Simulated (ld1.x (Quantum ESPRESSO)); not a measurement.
# Pseudopotential generation for phosphorus: ultrasoft, PBEsol

Aim: build the potential from the settings below, then test how well it stands in for the atom: other configurations, scattering, ghost states and the plane-wave cutoff that it needs.

The numbers are computed with ld1.x (Quantum ESPRESSO) 7.5 (PBEsol, scalar-relativistic, spin-unpolarised reference atom).

## (1) Starting point

Typed settings, in words:

| Property | Result |
| --- | --- |
| element | phosphorus (P, Z = 15) |
| type | ultrasoft |
| frozen core | [Ne] |
| valence charge | 5 |
| reference configuration | 3s2 3p3 |
| partial waves | 3s (bound): rcut 1.05, rcutus 1.30 bohr; 3s channel at -0.65 Ry: rcut 1.05, rcutus 1.30 bohr; 3p (bound): rcut 1.75, rcutus 2.00 bohr; 3p channel at 2.1 Ry: rcut 1.75, rcutus 2.00 bohr; 3d channel at 0.4 Ry: rcut 1.35, rcutus 1.65 bohr; 3d channel at 2.85 Ry: rcut 1.35, rcutus 1.65 bohr |
| local potential | all-electron potential smoothed inside 1.30 bohr (lloc = -1) |
| core correction | Bessel-smoothed model core inside 1.05 bohr |
| augmentation charge | PSQ, inside the norm-conserving radii |

## (2) The generation run

P.in

```
 &input
   title='P', zed=15., rel=1, dft='PBESOL', iswitch=3,
   config='[Ne] 3s2 3p3 3d-2',
   nld=3, rlderiv=2.20, eminld=-3.0, emaxld=5.0, deld=0.02
 /
 &inputp
   pseudotype=3, tm=.true., lloc=-1, rcloc=1.30,
   nlcc=.true., new_core_ps=.true., rcore=1.05,
   which_augfun='PSQ', rmatch_augfun_nc=.true.,
   file_pseudopw='P.UPF', file_wfcaegen='ae.wfc', file_wfcncgen='nc.wfc', file_beta='beta', file_chi='chi', file_wfcusgen='us.wfc'
 /
6
3S  1  0   2.00   0.00  1.05  1.30  0.0
3S  1  0   0.00  -0.65  1.05  1.30  0.0
3P  2  1   3.00   0.00  1.75  2.00  0.0
3P  2  1   0.00   2.10  1.75  2.00  0.0
3D  3  2  -2.00   0.40  1.35  1.65  0.0
3D  3  2  -2.00   2.85  1.35  1.65  0.0
 &test
   configts(1)='3s2 3p3'
 /
```

Started as:

```console
$ ld1.x < P.in > P.out
```

Output in P.out (without the banner and most projector matrices):

```text
     Program LD1 v.7.5
     --------------------------- All-electron run ----------------------------

     P
     scalar relativistic calculation

     atomic number is 15.00
     dft =PBESOL   lsd =0 sic =0 latt =0  beta=0.20 tr2=1.0E-14
     Exchange-correlation= PBESOL
                           (   1   4  10   8   0   0   0)
     mesh =1147 r(mesh) = 101.18493 a.u. xmin = -7.00 dx = 0.01250
     1 Ry =  13.60569312 eV, c = 137.03599908

     n l     nl                  e(Ry)          e(Ha)          e(eV)
     1 0     1S 1( 2.00)      -152.8972       -76.4486     -2080.2726
     2 0     2S 1( 2.00)       -12.7571        -6.3785      -173.5690
     2 1     2P 1( 6.00)        -9.1382        -4.5691      -124.3309
     3 0     3S 1( 2.00)        -1.0229        -0.5114       -13.9170
     3 1     3P 1( 3.00)        -0.4027        -0.2014        -5.4796

     final scf error:  1.2E-15 reached in  22 iterations

     Etot =    -682.627528 Ry,    -341.313764 Ha,   -9287.620662 eV

     Ekin =     684.620664 Ry,     342.310332 Ha,    9314.738661 eV
     Encl =   -1629.358797 Ry,    -814.679399 Ha,  -22168.555779 eV
     Eh   =     306.879675 Ry,     153.439837 Ha,    4175.310678 eV
     Exc  =     -44.769070 Ry,     -22.384535 Ha,    -609.114222 eV

     normalization and overlap integrals

     s(1S/1S) =  1.000000  <r> =   0.1037  <r2> =    0.0145  r(max) =   0.0675
     s(2S/2S) =  1.000000  <r> =   0.5205  <r2> =    0.3231  r(max) =   0.4187
     s(2P/2P) =  1.000000  <r> =   0.4857  <r2> =    0.2962  r(max) =   0.3559
     s(3S/3S) =  1.000000  <r> =   1.8976  <r2> =    4.1944  r(max) =   1.5753
     s(3P/3P) =  1.000000  <r> =   2.3706  <r2> =    6.7667  r(max) =   1.8302

     ------------------------ End of All-electron run ------------------------

     --------------------- Generating US pseudopotential ---------------------

      Generating local potential from pseudized AE potential:
      Matching radius rcloc =   1.3000

      Local pseudo, rcloc= 1.306 Estimated cut-off energy=    14.04 Ry

      Computing core charge for nlcc:

       r > 1.06 : true rho core
      Core charge pseudized with two Bessel functions
      Integrated core pseudo-charge :   3.83
      Wfc-us  3S rcutus= 1.306  Estimated cut-off energy=    24.32 Ry
      Wfc-us  3S rcutus= 1.306  Estimated cut-off energy=    24.76 Ry
      Wfc-us  3P rcutus= 1.998  Estimated cut-off energy=    18.99 Ry
      Wfc-us  3P rcutus= 1.998  Estimated cut-off energy=    29.05 Ry
      Wfc-us  3D rcutus= 1.636  Estimated cut-off energy=    40.01 Ry
      Wfc-us  3D rcutus= 1.636  Estimated cut-off energy=    45.62 Ry

     Q pseudized with Bessel functions
     Expected ecutrho=     270.0978 due to l1=  2   l2=  2

     ------------------- End of pseudopotential generation -------------------

     [... the all-electron block is printed once more ...]


     Computing logarithmic derivative in   2.19398
     Computing logarithmic derivative in   2.19398
     Computing the partial wave expansion
     R is outside the sphere for l=    0 j= 0.00
     R is outside the sphere for l=    0 j= 0.00
     R is outside the sphere for l=    1 j= 0.00
     R is outside the sphere for l=    1 j= 0.00
     R is outside the sphere for l=    2 j= 0.00
     R is outside the sphere for l=    2 j= 0.00

     ---------------------- Testing the pseudopotential ----------------------

     P
     scalar relativistic calculation

     atomic number is 15.00   valence charge is  5.00
     dft =PBESOL   lsd =0 sic =0 latt =0  beta=0.20 tr2=1.0E-14
     mesh =1147 r(mesh) = 101.18493 xmin = -7.00 dx = 0.01250

     n l     nl             e AE (Ry)        e PS (Ry)    De AE-PS (Ry)
     1 0     3S   1( 2.00)       -1.02288       -1.02289        0.00001
     2 1     3P   1( 3.00)       -0.40274       -0.40275        0.00000

     eps = 7.8E-15  iter =  3

     Etot =    -682.627528 Ry,    -341.313764 Ha,   -9287.620662 eV
     Etotps =   -19.547379 Ry,      -9.773690 Ha,    -265.955642 eV

     Ekin =       5.031498 Ry,       2.515749 Ha,      68.457013 eV
     Encl =     -27.327865 Ry,     -13.663933 Ha,    -371.814552 eV
     Ehrt =      10.417109 Ry,       5.208554 Ha,     141.731984 eV
     Ecxc =     -10.013528 Ry,      -5.006764 Ha,    -136.240982 eV
     (Ecc =      -6.671969 Ry,      -3.335985 Ha,     -90.776763 eV)
     Epseu=       2.345408 Ry,       1.172704 Ha,      31.910896 eV

     ---------------------- End of pseudopotential test ----------------------
```

Run time: 0.95 s. Hardware: 1 thread of Neoverse-V2, shared host. (Generation and the later configuration tests together.)

All-electron and pseudo partial waves u(r) = r·R(r), from the program's wave files:

```tsv
r (bohr)	3p AE	3p PS
0.100	-0.1310	0.0074
0.200	-0.2627	0.0294
0.300	-0.2968	0.0646
0.400	-0.2519	0.1111
0.500	-0.1607	0.1666
0.600	-0.0481	0.2282
0.700	0.0696	0.2929
0.800	0.1827	0.3577
0.900	0.2857	0.4202
1.000	0.3764	0.4779
1.100	0.4540	0.5291
1.200	0.5187	0.5729
1.300	0.5708	0.6086
1.400	0.6112	0.6363
1.500	0.6411	0.6566
1.600	0.6615	0.6700
1.700	0.6737	0.6776
1.800	0.6790	0.6802
1.900	0.6783	0.6785
2.000	0.6727	0.6727
2.100	0.6630	0.6630
2.200	0.6500	0.6500
2.300	0.6344	0.6344
2.400	0.6167	0.6167
2.500	0.5976	0.5976
2.600	0.5772	0.5772
```

## (3) Testing the new file in other configurations

P.test.in

```
 &input
   title='P', zed=15., rel=1, dft='PBESOL', iswitch=2,
   config='[Ne] 3s2 3p3 3d-2'
 /
 &test
   file_pseudo='P.UPF', nconf=8,
   configts(1)='3s2 3p3',
   configts(2)='3s2 3p2',
   configts(3)='3s2 3p1',
   configts(4)='3s2 3p0',
   configts(5)='3s1 3p4',
   configts(6)='3s2 3p2.5',
   configts(7)='3s2 3p3.3',
   configts(8)='3s1 3p3'
 /
```

Started as:

```console
$ ld1.x < P.test.in > P.test.out
```

P.test.out, the pseudopotential blocks:

```text
     ---------------------- Testing the pseudopotential ----------------------

     P
     scalar relativistic calculation

     atomic number is 15.00   valence charge is  5.00
     dft =PBESOL   lsd =0 sic =0 latt =0  beta=0.20 tr2=1.0E-14
     mesh =1147 r(mesh) = 101.18493 xmin = -7.00 dx = 0.01250

     n l     nl             e AE (Ry)        e PS (Ry)    De AE-PS (Ry)
     1 0     3S   1( 2.00)       -1.02288       -1.02289        0.00001
     2 1     3P   1( 3.00)       -0.40274       -0.40275        0.00000

     eps = 7.8E-15  iter =  3

     Etot =    -682.627529 Ry,    -341.313765 Ha,   -9287.620682 eV
     Etotps =   -19.547379 Ry,      -9.773690 Ha,    -265.955642 eV

     Ekin =       5.031498 Ry,       2.515749 Ha,      68.457013 eV
     Encl =     -27.327865 Ry,     -13.663933 Ha,    -371.814552 eV
     Ehrt =      10.417109 Ry,       5.208554 Ha,     141.731984 eV
     Ecxc =     -10.013528 Ry,      -5.006764 Ha,    -136.240982 eV
     (Ecc =      -6.671969 Ry,      -3.335985 Ha,     -90.776763 eV)
     Epseu=       2.345408 Ry,       1.172704 Ha,      31.910896 eV

     ---------------------- End of pseudopotential test ----------------------

     ---------------------- Testing the pseudopotential ----------------------

     P
     [...]
     n l     nl             e AE (Ry)        e PS (Ry)    De AE-PS (Ry)
     1 0     3S   1( 2.00)       -1.70722       -1.70724        0.00002
     2 1     3P   1( 2.00)       -1.04225       -1.04219       -0.00006

     eps = 1.9E-15  iter =  9

     Etot =    -681.914725 Ry,    -340.957363 Ha,   -9277.922487 eV
     Etotps =   -18.834549 Ry,      -9.417274 Ha,    -256.257087 eV
     dEtot_ae =       0.712804 Ry
     dEtot_ps =       0.712831 Ry,   Delta E=      -0.000026 Ry

     [...]
     ---------------------- End of pseudopotential test ----------------------

     ---------------------- Testing the pseudopotential ----------------------

     P
     [...]
     n l     nl             e AE (Ry)        e PS (Ry)    De AE-PS (Ry)
     1 0     3S   1( 2.00)       -2.49135       -2.49123       -0.00011
     2 1     3P   1( 1.00)       -1.78162       -1.78114       -0.00048

     eps = 5.9E-15  iter = 11

     Etot =    -680.510043 Ry,    -340.255022 Ha,   -9258.810817 eV
     Etotps =   -17.430007 Ry,      -8.715004 Ha,    -237.147327 eV
     dEtot_ae =       2.117486 Ry
     dEtot_ps =       2.117372 Ry,   Delta E=       0.000114 Ry

     [...]
     ---------------------- End of pseudopotential test ----------------------

     ---------------------- Testing the pseudopotential ----------------------

     P
     [...]
     n l     nl             e AE (Ry)        e PS (Ry)    De AE-PS (Ry)
     1 0     3S   1( 2.00)       -3.34810       -3.34726       -0.00084
     2 1     3P   1( 0.00)       -2.59566       -2.59372       -0.00194

     eps = 5.7E-16  iter =  7

     Etot =    -678.326721 Ry,    -339.163360 Ha,   -9229.105201 eV
     Etotps =   -15.247659 Ry,      -7.623829 Ha,    -207.454968 eV
     dEtot_ae =       4.300809 Ry
     dEtot_ps =       4.299720 Ry,   Delta E=       0.001088 Ry

     [...]
     ---------------------- End of pseudopotential test ----------------------

     ---------------------- Testing the pseudopotential ----------------------

     P
     [...]
     n l     nl             e AE (Ry)        e PS (Ry)    De AE-PS (Ry)
     1 0     3S   1( 1.00)       -1.07477       -1.07626        0.00149
     2 1     3P   1( 4.00)       -0.44425       -0.44437        0.00012

     eps = 7.8E-15  iter =  9

     Etot =    -682.002110 Ry,    -341.001055 Ha,   -9279.111418 eV
     Etotps =   -18.921274 Ry,      -9.460637 Ha,    -257.437045 eV
     dEtot_ae =       0.625419 Ry
     dEtot_ps =       0.626105 Ry,   Delta E=      -0.000686 Ry

     [...]
     ---------------------- End of pseudopotential test ----------------------

     ---------------------- Testing the pseudopotential ----------------------

     P
     [...]
     n l     nl             e AE (Ry)        e PS (Ry)    De AE-PS (Ry)
     1 0     3S   1( 2.00)       -1.35038       -1.35039        0.00001
     2 1     3P   1( 2.50)       -0.70803       -0.70802       -0.00001

     eps = 9.3E-15  iter =  7

     Etot =    -682.351167 Ry,    -341.175584 Ha,   -9283.860587 eV
     Etotps =   -19.271001 Ry,      -9.635501 Ha,    -262.195331 eV
     dEtot_ae =       0.276362 Ry
     dEtot_ps =       0.276378 Ry,   Delta E=      -0.000016 Ry

     [...]
     ---------------------- End of pseudopotential test ----------------------

     ---------------------- Testing the pseudopotential ----------------------

     P
     [...]
     n l     nl             e AE (Ry)        e PS (Ry)    De AE-PS (Ry)
     1 0     3S   1( 2.00)       -0.84353       -0.84354        0.00001
     2 1     3P   1( 3.30)       -0.23614       -0.23615        0.00000

     eps = 4.3E-15  iter =  9

     Etot =    -682.723009 Ry,    -341.361504 Ha,   -9288.919748 eV
     Etotps =   -19.642868 Ry,      -9.821434 Ha,    -267.254833 eV
     dEtot_ae =      -0.095480 Ry
     dEtot_ps =      -0.095489 Ry,   Delta E=       0.000009 Ry

     [...]
     ---------------------- End of pseudopotential test ----------------------

     ---------------------- Testing the pseudopotential ----------------------

     P
     [...]
     n l     nl             e AE (Ry)        e PS (Ry)    De AE-PS (Ry)
     1 0     3S   1( 1.00)       -1.75782       -1.75985        0.00203
     2 1     3P   1( 3.00)       -1.08595       -1.08623        0.00029

     eps = 8.6E-15  iter = 10

     Etot =    -681.246262 Ry,    -340.623131 Ha,   -9268.827582 eV
     Etotps =   -18.165180 Ry,      -9.082590 Ha,    -247.149865 eV
     dEtot_ae =       1.381267 Ry
     dEtot_ps =       1.382199 Ry,   Delta E=      -0.000932 Ry

     [...]
     ---------------------- End of pseudopotential test ----------------------
```

Energies count from the reference configuration 3s2 3p3; the error is all-electron less pseudo.

```csv
valence configuration,charge,ΔE all-electron (eV),error AE − PS (meV)
3s2 3p2,+1,9.698,-0.4
3s2 3p1,+2,28.810,+1.6
3s2 3p0,+3,58.515,+15
3s1 3p4,0,8.509,-9.3
3s2 3p2.5,+0.5,3.760,-0.2
3s2 3p3.3,-0.3,-1.299,+0.1
3s1 3p3,+1,18.793,-13
```

## (4) Logarithmic derivatives

Taken from the files of the generation run. The phase is arctan(r·u′/u) with u = r·R, unwrapped, with energies in Ry. A pole is an energy at which the radial function vanishes at the test radius. The pseudo phase is shifted by a multiple of π to meet the all-electron one at the reference energy. Levels narrower than the energy grid can be missing from the poles. The last column is the largest difference on the grid between −1 and +1 Ry.

| channel | radius (bohr) | reference (Ry) | poles AE | poles PS | window around the reference with phases within 0.05 rad (Ry) | largest difference near zero (rad) |
| --- | --- | --- | --- | --- | --- | --- |
| s | 2.19 | -1.02 | 0.48 | 0.48 | below 4.6 | 0.000 |
| p | 2.19 | -0.40 | 1.50 | 1.50 | the whole range | 0.000 |
| d | 2.19 | 0.40 | 2.64 | 2.64 | the whole range | 0.000 |

Phases (rad) along the scan:

```tsv
E (Ry)	p AE	p PS	s AE	s PS
-3.00	1.250	1.250	1.177	1.177
-2.52	1.204	1.204	1.079	1.079
-2.04	1.132	1.132	0.875	0.875
-1.56	1.006	1.005	0.306	0.306
-1.08	0.729	0.729	-0.768	-0.768
-0.60	-0.002	-0.002	-1.266	-1.266
-0.12	-0.910	-0.910	-1.454	-1.454
0.36	-1.288	-1.288	-1.553	-1.553
0.84	-1.451	-1.451	-1.619	-1.619
1.32	-1.544	-1.544	-1.671	-1.671
1.80	-1.608	-1.608	-1.719	-1.719
2.28	-1.661	-1.661	-1.770	-1.770
2.76	-1.711	-1.711	-1.831	-1.830
3.24	-1.765	-1.766	-1.914	-1.911
3.72	-1.831	-1.833	-2.043	-2.035
4.20	-1.925	-1.930	-2.281	-2.260
4.68	-2.082	-2.097	-2.786	-2.729
```

## (5) Plane-wave convergence, by spherical Bessel functions

A separate test, outside the generator: the pseudo-atom's Hamiltonian at the reference potential is diagonalised in spherical Bessel functions j_l(qr) that vanish at 20 bohr, with q² up to the cutoff.

All-electron valence levels (Ry): 3s -1.0229, 3p -0.4027. The lowest levels of each channel (Ry) by cutoff; the last column sums, over occupied levels, occupation times the distance from the level at 400 Ry. A positive value at high cutoff is not a bound level.

```tsv
cutoff (Ry)	s #1	s #2	p #1	d #1	f #1	Σ f·Δε (mRy)
8	-1.0383	-0.0264	-0.3875	0.0654	0.1146	76.7
10	-1.0397	-0.0264	-0.3960	0.0654	0.1146	54.0
12	-1.0401	-0.0266	-0.4000	0.0653	0.1146	42.8
15	-1.0403	-0.0282	-0.4022	0.0652	0.1146	36.6
18	-1.0796	-0.8357	-0.4026	0.0651	0.1146	114.0
21	-1.8658	-1.0184	-0.4027	0.0651	0.1146	9.1
25	-2.5994	-1.0221	-0.4027	0.0650	0.1146	1.8
30	-3.2901	-1.0225	-0.4027	0.0650	0.1146	1.0
35	-3.6205	-1.0225	-0.4027	0.0650	0.1146	0.8
40	-3.7445	-1.0227	-0.4028	0.0650	0.1146	0.5
400	-3.7893	-1.0229	-0.4028	0.0650	0.1146	0.0
```

The sum stays within 10 mRy from 21 Ry and within 1 mRy from 30 Ry. The sum leaves out empty levels, which can need more. Ghost test: ghost state, bound below the all-electron valence or empty levels of the same l: s at -51.6 eV.

## (6) What came out

```
                                                quantity                 value
               cutoffs for 10 and 1 mRy, occupied levels       21 Ry and 30 Ry
                                            bound ghosts        s at -51.56 eV
                            largest test error (AE − PS)  +15 meV, for 3s2 3p0
largest phase difference near zero energy, channels read             0.000 rad
         lowest eigenvalue of the overlap (Bessel basis)             0.613 (s)
               density cutoff estimated by the generator                270 Ry
```

It has a bound ghost (s), a state that the atom doesn't have, and that rules the file out. The worst unpolarised test, 3s2 3p0, is off by 15 meV on 58.5 eV; by total energies transferability rates as good. Atomic tests can pass in spite of a ghost, since they solve only for the levels asked. By its cutoff, 21 Ry for the looser tolerance, it is soft on the atom at that tolerance. The slowest occupied level is 3s: taken alone it needs 25 Ry to come within 1 mRy, against 15 Ry for 3p. Near zero energy the phases of the channels with partial waves agree within 0.001 rad. All of this concerns the isolated atom, not yet a solid.
